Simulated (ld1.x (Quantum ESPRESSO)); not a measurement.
# Au: generating and testing a PAW potential

Task: generate the file, and judge it by its errors in other configurations, its logarithmic derivatives, its ghosts and its cutoff.

Method: ld1.x (Quantum ESPRESSO) 7.5, PBE, scalar-relativistic.

**1. Starting point**

Typed settings, in words:

```json
{
 "element": "gold (Au, Z = 79)",
 "type": "PAW",
 "frozen core": "[Kr] 4d10 4f14",
 "valence charge": "19",
 "reference configuration": "5s2 5p6 5d10 6s1 6p0",
 "partial waves": "5s (bound): rcut 1.25, rcutus 1.45 bohr; 6s (bound): rcut 1.25, rcutus 1.45 bohr; 5p (bound): rcut 1.40, rcutus 1.65 bohr; 6p (bound, empty): rcut 1.40, rcutus 1.65 bohr; 5d (bound): rcut 1.70, rcutus 2.05 bohr; 5d channel at 0.3 Ry: rcut 1.70, rcutus 2.05 bohr",
 "local potential": "all-electron potential smoothed inside 1.65 bohr (lloc = -1)",
 "core correction": "a·sin(br)/r model core, default radius (core density twice the valence density)",
 "augmentation charge": "GAUSS, radius 1.30 bohr"
}
```

**2. The generation run**

The input, Au.in:

```
 &input
   title='Au', zed=79., rel=1, dft='PBE', iswitch=3,
   config='[Xe] 4f14 5d10 6s1 6p0',
   nld=3, rlderiv=2.25, eminld=-10.0, emaxld=5.0, deld=0.04
 /
 &inputp
   pseudotype=3, lpaw=.true., tm=.true., lloc=-1, rcloc=1.65,
   nlcc=.true.,
   which_augfun='GAUSS', rmatch_augfun=1.30,
   file_pseudopw='Au.UPF', file_wfcaegen='ae.wfc', file_wfcncgen='nc.wfc', file_beta='beta', file_chi='chi', file_wfcusgen='us.wfc'
 /
6
5S  1  0   2.00   0.00  1.25  1.45  0.0
6S  2  0   1.00   0.00  1.25  1.45  0.0
5P  2  1   6.00   0.00  1.40  1.65  0.0
6P  3  1   0.00   0.00  1.40  1.65  0.0
5D  3  2  10.00   0.00  1.70  2.05  0.0
5D  3  2   0.00   0.30  1.70  2.05  0.0
 &test
   configts(1)='5s2 5p6 5d10 6s1 6p0'
 /
```

Command:

```
ld1.x < Au.in > Au.out
```

Output in Au.out (without the banner and most projector matrices):

```text
     Program LD1 v.7.5
     --------------------------- All-electron run ----------------------------

     Au
     scalar relativistic calculation

     atomic number is 79.00
     dft =PBE   lsd =0 sic =0 latt =0  beta=0.20 tr2=1.0E-14
     Exchange-correlation= PBE
                           (   1   4   3   4   0   0   0)
     mesh =1279 r(mesh) = 100.03820 a.u. xmin = -7.00 dx = 0.01250
     1 Ry =  13.60569312 eV, c = 137.03599908

     n l     nl                  e(Ry)          e(Ha)          e(eV)
     1 0     1S 1( 2.00)     -5937.8510     -2968.9255    -80788.5789
     2 0     2S 1( 2.00)     -1047.6448      -523.8224    -14253.9334
     2 1     2P 1( 6.00)      -905.5357      -452.7678    -12320.4405
     3 0     3S 1( 2.00)      -247.2699      -123.6349     -3364.2783
     3 1     3P 1( 6.00)      -206.0597      -103.0298     -2803.5848
     4 0     4S 1( 2.00)       -53.6700       -26.8350      -730.2170
     4 1     4P 1( 6.00)       -40.1602       -20.0801      -546.4072
     3 2     3D 1(10.00)      -162.0868       -81.0434     -2205.3027
     5 0     5S 1( 2.00)        -7.9649        -3.9825      -108.3683
     5 1     5P 1( 6.00)        -4.3939        -2.1969       -59.7817
     4 2     4D 1(10.00)       -23.9531       -11.9765      -325.8979
     4 3     4F 1(14.00)        -5.9624        -2.9812       -81.1221
     5 2     5D 1(10.00)        -0.5054        -0.2527        -6.8769
     6 0     6S 1( 1.00)        -0.4235        -0.2117        -5.7619
     6 1     6P 1( 0.00)        -0.0566        -0.0283        -0.7702

     final scf error:  3.7E-15 reached in  36 iterations

     Etot =  -38023.750736 Ry,  -19011.875368 Ha, -517339.483893 eV

     Ekin =   42555.914499 Ry,   21277.957249 Ha,  579002.713236 eV
     Encl =  -94627.523971 Ry,  -47313.761986 Ha,-1287473.052139 eV
     Eh   =   14772.435361 Ry,    7386.217681 Ha,  200989.222207 eV
     Exc  =    -724.576625 Ry,    -362.288312 Ha,   -9858.367198 eV

     normalization and overlap integrals

     s(1S/1S) =  1.000000  <r> =   0.0169  <r2> =    0.0004  r(max) =   0.0104
     s(2S/2S) =  1.000000  <r> =   0.0711  <r2> =    0.0060  r(max) =   0.0604
     s(2P/2P) =  1.000000  <r> =   0.0642  <r2> =    0.0050  r(max) =   0.0501
     s(3S/3S) =  1.000000  <r> =   0.1838  <r2> =    0.0386  r(max) =   0.1704
     s(3P/3P) =  1.000000  <r> =   0.1851  <r2> =    0.0397  r(max) =   0.1683
     s(4S/4S) =  1.000000  <r> =   0.4070  <r2> =    0.1869  r(max) =   0.3841
     s(4P/4P) =  1.000000  <r> =   0.4335  <r2> =    0.2136  r(max) =   0.4038
     s(3D/3D) =  1.000000  <r> =   0.1677  <r2> =    0.0329  r(max) =   0.1378
     s(5S/5S) =  1.000000  <r> =   0.9270  <r2> =    0.9644  r(max) =   0.8441
     s(5P/5P) =  1.000000  <r> =   1.0731  <r2> =    1.3040  r(max) =   0.9565
     s(4D/4D) =  1.000000  <r> =   0.4584  <r2> =    0.2428  r(max) =   0.4088
     s(4F/4F) =  1.000000  <r> =   0.4987  <r2> =    0.3015  r(max) =   0.3746
     s(5D/5D) =  1.000000  <r> =   1.6193  <r2> =    3.1846  r(max) =   1.2129
     s(6S/6S) =  1.000000  <r> =   2.8675  <r2> =    9.5123  r(max) =   2.3234
     s(6P/6P) =  1.000000  <r> =   5.0740  <r2> =   31.4105  r(max) =   3.6439

     ------------------------ End of All-electron run ------------------------

     --------------------- Generating PAW atomic setup --------------------

      Generating local potential from pseudized AE potential:
      Matching radius rcloc =   1.6500

      Local pseudo, rcloc= 1.658 Estimated cut-off energy=     9.31 Ry

      Computing core charge for nlcc:

       r > 0.74 : true rho core
       r < 0.74 : rho core = a sin(br)/r    a=  54.11  b=   3.64

      Integrated core pseudo-charge :  14.45
      Wfc-us  5S rcutus= 1.463  Estimated cut-off energy=    25.89 Ry
      Wfc-us  6S rcutus= 1.463  Estimated cut-off energy=    51.63 Ry
      Wfc-us  5P rcutus= 1.658  Estimated cut-off energy=    31.15 Ry
      Wfc-us  6P rcutus= 1.658  Estimated cut-off energy=    56.84 Ry
      Wfc-us  5D rcutus= 2.025  Estimated cut-off energy=    28.52 Ry
      Wfc-us  5D rcutus= 2.025  Estimated cut-off energy=    35.33 Ry

     Required augmentation: GAUSS   radius:    1.300000
     Message from routine us2paw:
     GAUSS augmentation functions are ususally harder than BESSEL; use BESSEL instead unless you have discontinuity in local potential

     Estimated PAW energy = -962.441715 Ryd

     The PAW screened D coefficients
    10.08917     4.43106     0.00000     0.00000     0.00000     0.00000
     4.43106     1.66066     0.00000     0.00000     0.00000     0.00000
     0.00000     0.00000    -0.00906     0.57713     0.00000     0.00000
     0.00000     0.00000     0.57713     0.10351     0.00000     0.00000
     0.00000     0.00000     0.00000     0.00000    -0.34189    -0.16445
     0.00000     0.00000     0.00000     0.00000    -0.16445    -0.07265

     The PAW descreened D coefficients (US)
    -0.34083    -0.46012     0.00000     0.00000     0.00000     0.00000
    -0.46012    -0.55947     0.00000     0.00000     0.00000     0.00000
     0.00000     0.00000     0.87573    -0.83826     0.00000     0.00000
     0.00000     0.00000    -0.83826    -0.58529     0.00000     0.00000
     0.00000     0.00000     0.00000     0.00000     3.34912     2.19168
     0.00000     0.00000     0.00000     0.00000     2.19168     1.43134

     ------------------- End of pseudopotential generation -------------------

     [... the all-electron block is printed once more ...]


     Computing logarithmic derivative in   2.25201
     Computing logarithmic derivative in   2.25201
     Computing the partial wave expansion
     R is outside the sphere for l=    0 j= 0.00
     R is outside the sphere for l=    0 j= 0.00
     R is outside the sphere for l=    1 j= 0.00
     R is outside the sphere for l=    1 j= 0.00
     R is outside the sphere for l=    2 j= 0.00
     R is outside the sphere for l=    2 j= 0.00

     ---------------------- Testing the pseudopotential ----------------------

     Au
     scalar relativistic calculation

     atomic number is 79.00   valence charge is 19.00
     dft = SLA  PW   PBX  PBC   lsd =0 sic =0 latt =0  beta=0.20 tr2=1.0E-14
     mesh =1279 r(mesh) = 100.03820 xmin = -7.00 dx = 0.01250

     n l     nl             e AE (Ry)        e PS (Ry)    De AE-PS (Ry)
     1 0     5S   1( 2.00)       -7.96492       -7.96486       -0.00006
     2 1     5P   1( 6.00)       -4.39388       -4.39383       -0.00005
     3 2     5D   1(10.00)       -0.50544       -0.50543       -0.00001
     2 0     6S   1( 1.00)       -0.42349       -0.42349       -0.00001
     3 1     6P   1( 0.00)       -0.05661       -0.05661        0.00000

     eps = 5.1E-15  iter =  9

     Etot =  -38023.750736 Ry,  -19011.875368 Ha, -517339.483893 eV
     Etotps =  -962.441709 Ry,    -481.220854 Ha,  -13094.686539 eV

     Ekin =     460.537228 Ry,     230.268614 Ha,    6265.928202 eV
     Encl =    -932.028426 Ry,    -466.014213 Ha,  -12680.892750 eV
     Ehrt =     233.626566 Ry,     116.813283 Ha,    3178.651360 eV
     Ecxc =    -724.577077 Ry,    -362.288538 Ha,   -9858.373351 eV
     (Ecc =     -41.758984 Ry,     -20.879492 Ha,    -568.159921 eV)

     ---------------------- End of pseudopotential test ----------------------
```

It took 2.8 s on 1 thread of Neoverse-V1, shared host. This counts the later configuration tests of the new file too.

Partial waves on a coarse radial grid (AE all-electron, PS pseudo):

```csv
r (bohr),6s AE,6s PS
0.103,-0.0881,-0.2018
0.205,0.0004,-0.3783
0.308,0.1936,-0.5129
0.410,0.1044,-0.5907
0.513,-0.0922,-0.6088
0.615,-0.2428,-0.5710
0.718,-0.3044,-0.4875
0.820,-0.2841,-0.3738
0.923,-0.2072,-0.2428
1.025,-0.1001,-0.1094
1.128,0.0197,0.0204
1.230,0.1372,0.1392
1.332,0.2459,0.2466
1.435,0.3427,0.3427
1.538,0.4251,0.4251
1.640,0.4924,0.4924
1.743,0.5467,0.5467
1.845,0.5883,0.5883
1.948,0.6194,0.6194
2.050,0.6407,0.6407
2.153,0.6541,0.6541
2.255,0.6604,0.6604
2.358,0.6611,0.6611
2.460,0.6568,0.6568
2.562,0.6487,0.6487
2.665,0.6372,0.6372
```

**3. Configuration tests**

The input, Au.test.in:

```
 &input
   title='Au', zed=79., rel=1, dft='PBE', iswitch=2,
   config='[Xe] 4f14 5d10 6s1 6p0'
 /
 &test
   file_pseudo='Au.UPF', nconf=8,
   configts(1)='5s2 5p6 5d10 6s1 6p0',
   configts(2)='5s2 5p6 5d10 6s0 6p0',
   configts(3)='5s2 5p6 5d9 6s0 6p0',
   configts(4)='5s2 5p6 5d8 6s0 6p0',
   configts(5)='5s2 5p6 5d9 6s1 6p1',
   configts(6)='5s2 5p6 5d9 6s1 6p0',
   configts(7)='5s2 5p6 5d10 6s0.5 6p0',
   configts(8)='5s2 5p5 5d10 6s1 6p0'
 /
```

Command:

```
ld1.x < Au.test.in > Au.test.out
```

Au.test.out, the pseudopotential blocks:

```text
     ---------------------- Testing the pseudopotential ----------------------

     Au
     scalar relativistic calculation

     atomic number is 79.00   valence charge is 19.00
     dft =SLA  PW   PBX  PBC   lsd =0 sic =0 latt =0  beta=0.20 tr2=1.0E-14
     mesh =1279 r(mesh) = 100.03820 xmin = -7.00 dx = 0.01250

     n l     nl             e AE (Ry)        e PS (Ry)    De AE-PS (Ry)
     1 0     5S   1( 2.00)       -7.96492       -7.96486       -0.00006
     2 1     5P   1( 6.00)       -4.39388       -4.39383       -0.00005
     3 2     5D   1(10.00)       -0.50544       -0.50543       -0.00001
     2 0     6S   1( 1.00)       -0.42349       -0.42349       -0.00001
     3 1     6P   1( 0.00)       -0.05661       -0.05661        0.00000

     eps = 5.2E-15  iter =  9

     Etot =  -38023.750736 Ry,  -19011.875368 Ha, -517339.483893 eV
     Etotps =  -962.441709 Ry,    -481.220854 Ha,  -13094.686539 eV

     Ekin =     460.537228 Ry,     230.268614 Ha,    6265.928202 eV
     Encl =    -932.028426 Ry,    -466.014213 Ha,  -12680.892749 eV
     Ehrt =     233.626566 Ry,     116.813283 Ha,    3178.651360 eV
     Ecxc =    -724.577077 Ry,    -362.288538 Ha,   -9858.373351 eV
     (Ecc =     -41.758984 Ry,     -20.879492 Ha,    -568.159921 eV)

     ---------------------- End of pseudopotential test ----------------------

     ---------------------- Testing the pseudopotential ----------------------

     Au
     [...]
     n l     nl             e AE (Ry)        e PS (Ry)    De AE-PS (Ry)
     1 0     5S   1( 2.00)       -8.59035       -8.59083        0.00049
     2 1     5P   1( 6.00)       -5.02315       -5.02362        0.00047
     3 2     5D   1(10.00)       -1.12658       -1.12654       -0.00004
     2 0     6S   1( 0.00)       -0.97100       -0.97098       -0.00002
     3 1     6P   1( 0.00)       -0.49333       -0.49338        0.00004

     eps = 3.1E-15  iter = 14

     Etot =  -38023.059216 Ry,  -19011.529608 Ha, -517330.075284 eV
     Etotps =  -961.749944 Ry,    -480.874972 Ha,  -13085.274602 eV
     dEtot_ae =       0.691520 Ry
     dEtot_ps =       0.691765 Ry,   Delta E=      -0.000245 Ry

     [...]
     ---------------------- End of pseudopotential test ----------------------

     ---------------------- Testing the pseudopotential ----------------------

     Au
     [...]
     n l     nl             e AE (Ry)        e PS (Ry)    De AE-PS (Ry)
     1 0     5S   1( 2.00)       -9.55530       -9.55666        0.00136
     2 1     5P   1( 6.00)       -5.97514       -5.97635        0.00121
     3 2     5D   1( 9.00)       -2.00902       -2.00901       -0.00001
     2 0     6S   1( 0.00)       -1.67262       -1.67251       -0.00011
     3 1     6P   1( 0.00)       -1.07406       -1.07443        0.00037

     eps = 5.2E-15  iter = 27

     Etot =  -38021.500442 Ry,  -19010.750221 Ha, -517308.867094 eV
     Etotps =  -960.190995 Ry,    -480.095497 Ha,  -13064.064015 eV
     dEtot_ae =       2.250293 Ry
     dEtot_ps =       2.250714 Ry,   Delta E=      -0.000421 Ry

     [...]
     ---------------------- End of pseudopotential test ----------------------

     ---------------------- Testing the pseudopotential ----------------------

     Au
     [...]
     n l     nl             e AE (Ry)        e PS (Ry)    De AE-PS (Ry)
     1 0     5S   1( 2.00)      -10.63193      -10.63467        0.00274
     2 1     5P   1( 6.00)       -7.03233       -7.03462        0.00229
     3 2     5D   1( 8.00)       -2.98610       -2.98637        0.00027
     2 0     6S   1( 0.00)       -2.44533       -2.44512       -0.00021
     3 1     6P   1( 0.00)       -1.73688       -1.73841        0.00152

     eps = 2.4E-15  iter = 13

     Etot =  -38019.010518 Ry,  -19009.505259 Ha, -517274.989951 eV
     Etotps =  -957.700414 Ry,    -478.850207 Ha,  -13030.177938 eV
     dEtot_ae =       4.740217 Ry
     dEtot_ps =       4.741295 Ry,   Delta E=      -0.001077 Ry

     [...]
     ---------------------- End of pseudopotential test ----------------------

     ---------------------- Testing the pseudopotential ----------------------

     Au
     [...]
     n l     nl             e AE (Ry)        e PS (Ry)    De AE-PS (Ry)
     1 0     5S   1( 2.00)       -8.33706       -8.33795        0.00089
     2 1     5P   1( 6.00)       -4.75440       -4.75519        0.00079
     3 2     5D   1( 9.00)       -0.80785       -0.80769       -0.00016
     2 0     6S   1( 1.00)       -0.59863       -0.59848       -0.00015
     3 1     6P   1( 1.00)       -0.15364       -0.15366        0.00002

     eps = 8.7E-15  iter = 18

     Etot =  -38023.199732 Ry,  -19011.599866 Ha, -517331.987110 eV
     Etotps =  -961.890908 Ry,    -480.945454 Ha,  -13087.192513 eV
     dEtot_ae =       0.551003 Ry
     dEtot_ps =       0.550801 Ry,   Delta E=       0.000203 Ry

     [...]
     ---------------------- End of pseudopotential test ----------------------

     ---------------------- Testing the pseudopotential ----------------------

     Au
     [...]
     n l     nl             e AE (Ry)        e PS (Ry)    De AE-PS (Ry)
     1 0     5S   1( 2.00)       -8.82866       -8.82923        0.00058
     2 1     5P   1( 6.00)       -5.24728       -5.24774        0.00046
     3 2     5D   1( 9.00)       -1.29887       -1.29890        0.00003
     2 0     6S   1( 1.00)       -1.05448       -1.05445       -0.00003
     3 1     6P   1( 0.00)       -0.54241       -0.54252        0.00011

     eps = 8.4E-15  iter = 12

     Etot =  -38022.859664 Ry,  -19011.429832 Ha, -517327.360245 eV
     Etotps =  -961.550622 Ry,    -480.775311 Ha,  -13082.562686 eV
     dEtot_ae =       0.891072 Ry
     dEtot_ps =       0.891087 Ry,   Delta E=      -0.000015 Ry

     [...]
     ---------------------- End of pseudopotential test ----------------------

     ---------------------- Testing the pseudopotential ----------------------

     Au
     [...]
     n l     nl             e AE (Ry)        e PS (Ry)    De AE-PS (Ry)
     1 0     5S   1( 2.00)       -8.26610       -8.26627        0.00017
     2 1     5P   1( 6.00)       -4.69707       -4.69725        0.00018
     3 2     5D   1(10.00)       -0.80563       -0.80561       -0.00002
     2 0     6S   1( 0.50)       -0.68907       -0.68906       -0.00001
     3 1     6P   1( 0.00)       -0.26240       -0.26241        0.00001

     eps = 4.6E-15  iter = 11

     Etot =  -38023.473458 Ry,  -19011.736729 Ha, -517335.711335 eV
     Etotps =  -962.164334 Ry,    -481.082167 Ha,  -13090.912662 eV
     dEtot_ae =       0.277278 Ry
     dEtot_ps =       0.277375 Ry,   Delta E=      -0.000097 Ry

     [...]
     ---------------------- End of pseudopotential test ----------------------

     ---------------------- Testing the pseudopotential ----------------------

     Au
     [...]
     n l     nl             e AE (Ry)        e PS (Ry)    De AE-PS (Ry)
     1 0     5S   1( 2.00)       -8.96728       -8.95744       -0.00984  !
     2 1     5P   1( 5.00)       -5.36251       -5.35276       -0.00975  !
     3 2     5D   1(10.00)       -1.36496       -1.36572        0.00075
     2 0     6S   1( 1.00)       -1.06786       -1.06847        0.00061
     3 1     6P   1( 0.00)       -0.54629       -0.54560       -0.00069

     eps = 9.7E-15  iter = 21

     Etot =  -38018.892074 Ry,  -19009.446037 Ha, -517273.378440 eV
     Etotps =  -957.582460 Ry,    -478.791230 Ha,  -13028.573094 eV
     dEtot_ae =       4.858661 Ry
     dEtot_ps =       4.859249 Ry,   Delta E=      -0.000587 Ry

     [...]
     ---------------------- End of pseudopotential test ----------------------
```

The tests as a table, with energies relative to 5s2 5p6 5d10 6s1 6p0.

```csv
valence configuration,charge,ΔE all-electron (eV),error AE − PS (meV)
5s2 5p6 5d10 6s0 6p0,+1,9.409,-3.3
5s2 5p6 5d9 6s0 6p0,+2,30.617,-5.7
5s2 5p6 5d8 6s0 6p0,+3,64.494,-15
5s2 5p6 5d9 6s1 6p1,0,7.497,+2.8
5s2 5p6 5d9 6s1 6p0,+1,12.124,-0.2
5s2 5p6 5d10 6s0.5 6p0,+0.5,3.773,-1.3
5s2 5p5 5d10 6s1 6p0,+1,66.105,-8.0
```

**4. Logarithmic derivatives**

Taken from the files of the generation run. The phase is arctan(r·u′/u) with u = r·R, unwrapped, with energies in Ry. A pole is an energy at which the radial function vanishes at the test radius. The pseudo phase is shifted by a multiple of π to meet the all-electron one at the reference energy. Levels narrower than the energy grid can be missing from the poles. Left out: s, p, where the overlap operator is not positive , so their phases aren't trusted. The last column is the largest difference on the grid between −1 and +1 Ry.

| channel | radius (bohr) | reference (Ry) | poles AE | poles PS | window around the reference with phases within 0.05 rad (Ry) | largest difference near zero (rad) |
| --- | --- | --- | --- | --- | --- | --- |
| d | 2.25 | -0.51 | 0.20 | 0.20 | the whole range | 0.000 |

Phases (rad) along the scan:

```csv
E (Ry),d AE,d PS
-10.00,1.430,1.430
-9.52,1.426,1.426
-9.04,1.422,1.422
-8.56,1.418,1.418
-8.08,1.413,1.413
-7.60,1.408,1.408
-7.12,1.403,1.403
-6.64,1.396,1.396
-6.16,1.389,1.389
-5.68,1.381,1.381
-5.20,1.372,1.372
-4.72,1.361,1.361
-4.24,1.347,1.347
-3.76,1.331,1.331
-3.28,1.310,1.310
-2.80,1.281,1.281
-2.32,1.238,1.237
-1.84,1.163,1.163
-1.36,0.991,0.991
-0.88,0.264,0.264
-0.40,-1.198,-1.198
0.08,-1.531,-1.531
0.56,-1.652,-1.652
1.04,-1.728,-1.728
1.52,-1.792,-1.792
2.00,-1.862,-1.862
2.48,-1.952,-1.953
2.96,-2.091,-2.093
3.44,-2.342,-2.348
3.92,-2.857,-2.873
4.40,-3.601,-3.622
4.88,-4.082,-4.096
```

**5. Cutoff and ghost test in a Bessel basis**

A separate test, outside the generator: the pseudo-atom's Hamiltonian at the reference potential is diagonalised in spherical Bessel functions j_l(qr) that vanish at 20 bohr, with q² up to the cutoff.

No cutoffs are read. The overlap operator is not positive in s, p (lowest eigenvalue -0.411), so the test is not defined there. The ghost test is not conclusive.

**6. Outcome**

| quantity | value |
| --- | --- |
| cutoffs | not determined |
| bound ghosts | not determined |
| largest test error (AE − PS) | -15 meV, for 5s2 5p6 5d8 6s0 6p0 |
| largest phase difference near zero energy, channels read | 0.000 rad |
| lowest eigenvalue of the overlap (Bessel basis) | -0.411 (p) |

In words: The overlap operator is not positive definite in s, p, so a plane-wave run would break down once the basis is large enough. By total energies transferability is good: the largest error is 15 meV on 64.5 eV, for 5s2 5p6 5d8 6s0 6p0. No cutoffs are read. Ghosts could not be judged. Near zero energy the phases of the channels with partial waves that could be evaluated agree within 0.001 rad. 
